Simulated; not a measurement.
# MnO2: the cost of one run

Method: DFT PBE, scalar-relativistic, plane waves, PAW.

1 further run of the same task is left out (it didn't finish).

## 1. Starting point

The structure is tetragonal, space group P4/mmm (No. 123). Conventional cell: a = 4.359 Å, b = 4.359 Å, c = 14.000 Å, α = 90.00°, β = 90.00°, γ = 90.00°. Mn (site symmetry 4/mmm) has 4 O at 2.18 Å as nearest neighbours. Around O (site symmetry mmm) lie 2 Mn at 2.18 Å.

Structure file:

```xyz
3
Lattice="4.3587 0.0000 0.0000 0.0000 4.3587 0.0000 0.0000 0.0000 14.0000" Properties=species:S:1:pos:R:3 pbc="T T F"
Mn    0.0000    0.0000    7.0000
O     0.0000    2.1793    7.0000
O     2.1793    0.0000    7.0000
```

Recipe of the guess: species swapped into a sheet modelled on a layer of MnO2. Its size is a rough estimate.

Only a and b are periodic; c spans vacuum, so the box's volume, pressure and space group aren't properties of the sheet.

## 2. Probe: one point on a coarse mesh

Contents of input.yaml:

```yaml
crystal:
  lattice:
    - [4.358676, 0.0, 0.0]
    - [0.0, 4.358676, 0.0]
    - [0.0, 0.0, 14.0]
  atoms:
    - { symbol: Mn, position: [0.0, 0.0, 0.5], spin: 4.0 }
    - { symbol: O, position: [0.0, 0.5, 0.5] }
    - { symbol: O, position: [0.5, 0.0, 0.5] }
  periodic: [true, true, false]
basis:
  ecutwfc: 420
kpoints:
  mp_grid: { grid: [4, 4, 1] }
hamiltonian:
  xc: pbe
scf:
  occupations: { method: gaussian, width: 0.1 }
  lower_state_search: "off"
output:
  forces: true
  stress: true
  eigenvalues: true
  populations: true
magnetization:
  spin_polarized: true
```

The run is started by

```
$ dft run input.yaml --threads 1 --pin off --max-ram 2048MiB --backend cpu --events-out ev --progress --plain --runs-dir out
```

What time and memory should one allow on 1 thread of Arm Neoverse V1, shared host?

About 17 s, with a peak of 0.58 GiB.
